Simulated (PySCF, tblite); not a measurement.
**C₄H₉GaO: geometry, infrared bands and NMR shifts**

Wanted: the infrared bands and NMR shifts of C₄H₉GaO (`C=[C](C)[GaH][O]C`), by calculation.

The runs use tblite 0.8.0 and PySCF 2.14.0, with density-fitted response routines of our own; the level of theory stands in each step. All values are computed, except where a source is named. Atoms count from 0, in the outputs and in this text.

## (1) The molecule as given

15 atoms, charge 0, multiplicity 1; geometry from: force field or distance geometry start.

Bonds of the start (Å): C0–C1 1.32, C1–C2 1.45, C1–Ga3 1.94, Ga3–O4 1.77, O4–C5 1.38, C0–H6 1.09, C0–H7 1.10, C2–H8 1.12, C2–H9 1.10, C2–H10 1.12, Ga3–H11 1.64, C5–H12 1.10, C5–H13 1.13, C5–H14 1.13.

## (2) Relaxing the molecule with GFN2-xTB

What the job is given:

```
{"job": {"kind": "relax", "xc": "GFN2-xTB", "basis": "xTB"}, "charge": 0, "multiplicity": 1}
C     -1.938500    -1.458400    -0.216800
C     -1.272900    -0.346400    -0.441200
C     -1.802900     1.008300    -0.457500
Ga     0.628300    -0.622100    -0.739700
O      1.748400     0.717100    -1.009000
C      2.711700     0.592500    -0.027200
H     -3.013300    -1.502300    -0.032500
H     -1.404100    -2.415500    -0.216800
H     -2.581200     1.205700     0.318100
H     -2.199400     1.308800    -1.435000
H     -0.951100     1.690600    -0.204300
H      1.158700    -1.825500     0.244800
H      2.589100    -0.392700     0.438200
H      3.743500     0.639200    -0.487700
H      2.579300     1.408700     0.739100
```

Run with:

```console
> OMP_NUM_THREADS=1 python probes_run.py task.json out
```

This one command runs all jobs of the session in turn.

The log of the run:

```text
step      E/eV     max force
  0    -499.40588    2.119
  1    -499.53743    0.854
  2    -499.58074    0.753
  3    -499.62559    0.553
  4    -499.67390    0.577
  5    -499.72186    0.606
  6    -499.76966    0.763
  7    -499.82100    0.846
  8    -499.86783    0.590
  9    -499.90602    0.556
 10    -499.93284    0.428
 11    -499.94960    0.310
 12    -499.96433    0.287
 13    -499.98063    0.397
 14    -500.00026    0.416
 15    -500.02170    0.408
 16    -500.04288    0.405
 17    -500.06327    0.420
 18    -500.08113    0.341
 19    -500.10073    0.333
 20    -500.12419    0.367
 21    -500.14730    0.336
 22    -500.16563    0.335
 23    -500.17801    0.329
 24    -500.18784    0.247
 25    -500.19842    0.274
 26    -500.20681    0.387
 27    -500.21942    0.452
 28    -500.23054    0.237
 29    -500.24335    0.248
 30    -500.25300    0.282
 31    -500.26718    0.248
 32    -500.27433    0.236
 33    -500.27746    0.181
 34    -500.28190    0.149
 35    -500.28455    0.145
 36    -500.28727    0.131
 37    -500.28937    0.092
 38    -500.29130    0.098
 39    -500.29237    0.074
 40    -500.29324    0.077
 41    -500.29401    0.069
 42    -500.29484    0.073
 43    -500.29557    0.074
 44    -500.29628    0.097
 45    -500.29726    0.109
 46    -500.29885    0.115
 47    -500.30122    0.146
 48    -500.30419    0.152
 49    -500.30748    0.155
 50    -500.31120    0.174
 51    -500.31489    0.165
 52    -500.31756    0.107
 53    -500.31886    0.077
 54    -500.31955    0.088
 55    -500.32040    0.093
 56    -500.32180    0.122
 57    -500.32387    0.124
 58    -500.32606    0.109
 59    -500.32775    0.154
 60    -500.32922    0.125
 61    -500.33073    0.115
 62    -500.33209    0.094
 63    -500.33299    0.081
 64    -500.33390    0.061
 65    -500.33456    0.058
 66    -500.33525    0.056
 67    -500.33601    0.068
 68    -500.33687    0.070
 69    -500.33771    0.076
 70    -500.33842    0.073
 71    -500.33911    0.055
 72    -500.33983    0.066
 73    -500.34053    0.048
 74    -500.34105    0.047
 75    -500.34135    0.026
 76    -500.34148    0.026
 77    -500.34156    0.023
 78    -500.34165    0.024
 79    -500.34178    0.028
 80    -500.34191    0.027
 81    -500.34206    0.032
 82    -500.34225    0.038
 83    -500.34252    0.043
 84    -500.34286    0.036
 85    -500.34318    0.045
 86    -500.34339    0.035
 87    -500.34353    0.028
 88    -500.34363    0.022
 89    -500.34374    0.029
 90    -500.34387    0.038
 91    -500.34403    0.035
 92    -500.34420    0.041
 93    -500.34440    0.043
 94    -500.34467    0.052
 95    -500.34506    0.067
 96    -500.34553    0.062
 97    -500.34591    0.039
 98    -500.34608    0.029
 99    -500.34615    0.029
100    -500.34624    0.022
101    -500.34635    0.024
102    -500.34642    0.025
103    -500.34649    0.021
104    -500.34657    0.024
105    -500.34671    0.028
106    -500.34695    0.034
107    -500.34726    0.042
108    -500.34755    0.043
109    -500.34777    0.036
110    -500.34790    0.058
111    -500.34804    0.026
112    -500.34817    0.026
113    -500.34835    0.028
114    -500.34846    0.029
115    -500.34868    0.029
116    -500.34903    0.032
117    -500.34972    0.050
118    -500.35010    0.104
119    -500.35098    0.070
120    -500.35164    0.058
121    -500.35180    0.068
122    -500.35239    0.041
123    -500.35264    0.036
124    -500.35284    0.027
125    -500.35295    0.012
126    -500.35298    0.011
127    -500.35301    0.009
```

Along the way: (not every step is listed)

```
step  energy from step 0 (eV)  largest force (eV/Å)
   0                   0.0000                2.1195
   1                  -0.1315                0.8536
   2                  -0.1749                0.7528
   3                  -0.2197                0.5530
   4                  -0.2680                0.5765
   5                  -0.3160                0.6060
   6                  -0.3638                0.7632
   7                  -0.4151                0.8461
   8                  -0.4620                0.5896
  19                  -0.6948                0.3326
  30                  -0.8471                0.2819
  41                  -0.8881                0.0687
  52                  -0.9117                0.1074
  63                  -0.9271                0.0806
  74                  -0.9352                0.0466
  85                  -0.9373                0.0450
  96                  -0.9396                0.0616
 107                  -0.9414                0.0424
 118                  -0.9442                0.1042
 122                  -0.9465                0.0414
 123                  -0.9468                0.0357
 124                  -0.9470                0.0269
 125                  -0.9471                0.0122
 126                  -0.9471                0.0114
 127                  -0.9471                0.0093
```

Distances of close pairs at the start and the end, largest changes first:

```csv
bond,before (Å),after (Å),change (Å)
C1–Ga3,1.944,2.026,+0.082
Ga3–H11,1.643,1.576,-0.067
Ga3–O4,1.767,1.706,-0.061
C1–C2,1.455,1.493,+0.038
C5–H13,1.131,1.093,-0.038
C5–H14,1.127,1.093,-0.034
O4–C5,1.381,1.410,+0.029
C2–H10,1.120,1.093,-0.028
```

The next job starts from the end point, and lists it.

## (3) Vibrational analysis with GFN2-xTB

What the job is given:

```
{"job": {"kind": "ir", "xc": "GFN2-xTB", "basis": "xTB"}, "charge": 0, "multiplicity": 1}
C     -2.281086    -1.433160    -0.325760
C     -1.393563    -0.450815    -0.323767
C     -1.711261     1.006644    -0.377491
Ga     0.533501    -1.069755    -0.226623
O      1.823074     0.043259    -0.137040
C      2.966508     0.863012    -0.042577
H     -3.349283    -1.268061    -0.368608
H     -1.954777    -2.467731    -0.285294
H     -2.785615     1.189626    -0.365995
H     -1.282605     1.440031    -1.284230
H     -1.248833     1.513967     0.472791
H      0.873768    -2.608635    -0.207166
H      3.783825     0.324415     0.442577
H      3.287877     1.169194    -1.041407
H      2.734057     1.755997     0.543024
```

The log of the run:

```text
mode    cm-1     km/mol
  1     -22.9      0.22
  2      49.9      0.25
  3      62.0      0.81
  4      72.5     15.46
  5     102.7      0.04
  6     161.9     12.05
  7     196.7      4.94
  8     264.8      3.76
  9     267.8      9.39
 10     358.1     81.85
 11     439.5     18.20
 12     492.1     52.34
 13     532.1     80.98
 14     680.8      1.91
 15     890.0     35.45
 16     941.4      1.69
 17     988.5     10.08
 18    1027.7      1.86
 19    1111.2    264.89
 20    1132.4      3.36
 21    1133.8      0.60
 22    1156.1     59.98
 23    1379.4      9.79
 24    1394.9      2.82
 25    1412.8      0.90
 26    1449.8      7.68
 27    1460.9     11.31
 28    1480.8      0.31
 29    1482.7      2.53
 30    1543.7    558.63
 31    1678.5     33.66
 32    2943.9     41.86
 33    2946.8     40.13
 34    2958.2     49.83
 35    2961.7     15.48
 36    2975.5      8.75
 37    2991.0     19.14
 38    3000.9     46.05
 39    3047.7     60.46
```

The strongest bands and the atoms that carry them (share of the mass-weighted mode):

```
cm⁻¹  km/mol                               atoms
 358    81.8                   H11 57 %, C1 27 %
 492    52.3                   C1 25 %, Ga3 22 %
 532    81.0                            H11 82 %
1111   264.9                    O4 55 %, C5 40 %
1156    60.0  C1 42 %, H8 14 %, H6 13 %, C2 12 %
1544   558.6                            H11 94 %
2958    49.8        H12 50 %, H14 28 %, H13 21 %
3048    60.5                             H6 89 %
```

## (4) Shielding tensors: PBE0/pcSseg-1

The job, as its differences from that of step 3:

```diff
@@ -1,2 +1,2 @@
-{"job": {"kind": "ir", "xc": "GFN2-xTB", "basis": "xTB"}, "charge": 0, "multiplicity": 1}
+{"job": {"kind": "nmr", "xc": "PBE0", "basis": "pcSseg-1"}, "charge": 0, "multiplicity": 1}
 C     -2.281086    -1.433160    -0.325760
```

Method: GIAO PBE0/pcSseg-1 NMR shielding, non-relativistic, gas phase.

The log of the run:

```text
coarse grid: 55568 points
cycle   1  E = -2156.9455679887  dE = -2.675e-02  |g| = 1.228e+00  |ddm| = 3.540e+00
cycle   2  E = -2156.4737330087  dE =  4.718e-01  |g| = 1.990e+00  |ddm| = 1.944e+00
cycle   3  E = -2157.1048389733  dE = -6.311e-01  |g| = 3.705e-01  |ddm| = 1.527e+00
cycle   4  E = -2157.1293697977  dE = -2.453e-02  |g| = 9.334e-02  |ddm| = 2.933e-01
cycle   5  E = -2157.1305074815  dE = -1.138e-03  |g| = 1.992e-02  |ddm| = 8.028e-02
cycle   6  E = -2157.1305804978  dE = -7.302e-05  |g| = 6.169e-03  |ddm| = 2.003e-02
cycle   7  E = -2157.1305882166  dE = -7.719e-06  |g| = 2.070e-03  |ddm| = 5.198e-03
final grid: 117680 points
cycle   8  E = -2157.1306269046  dE =  2.189e-06  |g| = 3.641e-03  |ddm| = 4.933e-03
cycle   9  E = -2157.1306194327  dE =  7.472e-06  |g| = 6.537e-03  |ddm| = 8.277e-03
cycle  10  E = -2157.1306302679  dE = -1.084e-05  |g| = 2.167e-04  |ddm| = 5.277e-03
cycle  11  E = -2157.1306302782  dE = -1.028e-08  |g| = 3.764e-05  |ddm| = 2.073e-04
cycle  12  E = -2157.1306302784  dE = -1.896e-10  |g| = 6.729e-06  |ddm| = 3.154e-05
converged SCF energy = -2157.1306302784

GIAO shielding tensors (ppm)
atom      isotropic    diamagn.    paramagn.     s11        s22        s33       span
  0 C       51.545     253.065    -201.520    -67.567     72.300    149.902    217.469
  1 C       20.379     265.230    -244.852    -78.306    -22.496    161.938    240.243
  2 C      159.157     246.492     -87.334    145.114    148.004    184.354     39.240
  3 Ga    1437.896    2642.434   -1204.538   1267.457   1409.572   1636.657    369.200
  4 O      265.540     405.591    -140.051    154.041    229.989    412.591    258.550
  5 C      125.344     239.103    -113.758     94.021     98.938    183.074     89.053
  6 H       25.315      30.154      -4.839     22.104     25.112     28.728      6.624
  7 H       25.883      31.392      -5.509     22.496     23.987     31.167      8.672
  8 H       29.726      29.707       0.019     26.002     28.046     35.129      9.128
  9 H       29.416      30.217      -0.801     25.427     28.651     34.170      8.742
 10 H       29.366      30.971      -1.606     25.058     29.206     33.833      8.776
 11 H       26.087      29.187      -3.101     20.078     20.681     37.501     17.423
 12 H       27.052      26.933       0.119     22.786     24.798     33.572     10.786
 13 H       27.180      27.583      -0.403     22.963     24.722     33.857     10.894
 14 H       27.075      28.896      -1.821     22.590     25.008     33.626     11.035
```

It took 54 s on 1 thread of Arm Neoverse N1, shared host; peak memory 0.83 GiB.

The references, computed at this level on geometries of the same kind, shield at (ppm): 1H TMS 31.72, 13C TMS 186.9, 17O H2O 336.1. Their shielding less the atom's gives the shift. The references are single molecules in the gas phase, so shifts against H2O, NH3, PH3, H3PO4 or CFCl3 are not on the usual liquid scales and can be off by tens of ppm. Atoms listed in one row are averaged.

| atoms | environment | σ (ppm) | δ (ppm) |
| --- | --- | --- | --- |
| C1 | fully substituted alkene carbon | 20.4 | 166.5 |
| C0 | terminal =CH2 carbon | 51.5 | 135.4 |
| C5 | methyl carbon bonded to O | 125.3 | 61.6 |
| C2 | allylic methyl carbon | 159.2 | 27.8 |
| H6 | hydrogen on a terminal =CH2 carbon | 25.31 | 6.40 |
| H7 | hydrogen on a terminal =CH2 carbon | 25.88 | 5.83 |
| H11 | hydrogen on a Ga bonded to C, O | 26.09 | 5.63 |
| H12, H13, H14 | hydrogen on a methyl carbon bonded to O | 27.10 | 4.61 |
| H8, H9, H10 | hydrogen on an allylic methyl carbon | 29.50 | 2.21 |
| Ga3 | Ga bonded to C, O, H | 1438 | – |
| O4 | oxygen bonded to C, Ga | 265.5 | 70.5 |

The run also stored atomic charges by several schemes (e):

```csv
atoms,Mulliken,IAO,Hirshfeld,ESP fit
C0,-0.09,-0.30,-0.11,-0.54
C1,-0.70,-0.23,-0.10,0.05
C2,-0.16,-0.41,-0.12,-0.43
Ga3,0.94,0.76,0.48,0.63
O4,-0.80,-0.61,-0.30,-0.33
C5,0.05,-0.18,-0.04,-0.27
```

Mayer bond orders: C0–C1 1.95, C1–C2 1.04, C1–Ga3 0.75, Ga3–O4 0.85, O4–C5 0.89.

Orbitals, density, ELF and potential are computed afterwards from the orbital file.

Frontier orbitals at PBE0/pcSseg-1, with the share of their density that lies nearest to each atom:

```
orbital  energy (eV)                      lies on
   HOMO        -7.02   O4 34 %; C1 20 %; H11 18 %
   LUMO        -0.81  Ga3 43 %; C0 13 %; H11 12 %
```

ELF in a plane through or near 10 of the atoms.

Values, 10 rows by 14 columns:
```
0.00 0.00 0.00 0.00 0.00 0.00 0.00 0.00 0.00 0.00 0.00 0.00 0.00 0.00
0.00 0.00 0.00 0.00 0.00 0.00 0.00 0.00 0.00 0.00 0.00 0.00 0.00 0.00
0.00 0.00 0.00 0.00 0.00 0.00 0.00 0.02 0.03 0.18 0.17 0.00 0.00 0.00
0.00 0.00 0.01 0.46 0.43 0.00 0.01 0.39 0.59 0.99 1.00 0.01 0.00 0.00
0.00 0.00 0.03 0.73 0.64 0.38 0.07 0.09 0.80 0.46 0.02 0.07 0.00 0.00
0.00 0.01 0.67 0.74 0.70 0.35 0.24 0.55 0.29 0.84 0.89 1.00 0.24 0.00
0.00 0.00 0.84 0.63 0.17 0.53 0.51 0.38 0.16 0.82 0.74 0.36 0.02 0.00
0.00 0.00 0.00 0.00 0.00 0.25 0.99 0.99 0.07 0.97 0.98 0.01 0.00 0.00
0.00 0.00 0.00 0.00 0.00 0.44 1.00 1.00 0.23 0.00 0.00 0.00 0.00 0.00
0.00 0.00 0.00 0.00 0.00 0.00 0.00 0.01 0.00 0.00 0.00 0.00 0.00 0.00
```
The map spans 12.8 Å across and 10.7 Å up, centred on the molecule. Atoms in the plane (x, y in Å): C0 (2.6, -0.8), C1 (1.5, -0.1), C2 (1.4, 1.4), Ga3 (-0.3, -1.2), O4 (-1.8, -0.4), C5 (-3.1, 0.1), H6 (3.6, -0.4), H7 (2.5, -1.9), H8 (2.4, 1.8), H11 (-0.2, -2.7).

On the surface of density 0.002 e/bohr³ the electrostatic potential runs from -0.66 V near O4 to 1.80 V near Ga3.

## (5) Results

| quantity | value |
| --- | --- |
| strongest single infrared mode (GFN2-xTB) | 1544 cm⁻¹, 559 km/mol |
| zero-point energy (GFN2-xTB) | 70.3 kcal/mol |
| 13C shifts against TMS (PBE0/pcSseg-1) | 166.5, 135.4, 61.6, 27.8 ppm |
| 1H shifts against TMS (PBE0/pcSseg-1, means over atoms taken as alike) | 6.40, 5.83, 5.63, 4.61, 2.21 ppm |
| 17O shifts against H2O (PBE0/pcSseg-1) | 70.5 ppm |
| shieldings of Ga (PBE0/pcSseg-1) | Ga3 1437.9 ppm |
| surface potential, least and greatest | -0.66 V and 1.80 V |

What this shows: Over 127 steps the energy fell by 0.947 eV; of the close pairs, C1–Ga3 changed most, 1.944 to 2.026 Å. The lowest mode is imaginary (23i cm⁻¹), so the xTB geometry is not a minimum. The strongest single mode, at 1544 cm⁻¹, moves mainly H11. Unscaled tight-binding wavenumbers are off by several per cent, some by more. Its intensities can rank the bands wrongly. At PBE0/pcSseg-1: The widest tensor belongs to Ga3: span 369 ppm, with a paramagnetic part of -1205 ppm. By nearest atom (PBE0/pcSseg-1), the HOMO sits on O4 34 %; C1 20 % and the LUMO on Ga3 43 %; C0 13 %. Spin-orbit coupling is left out, which matters for shieldings and couplings at and beside the heavy atoms.
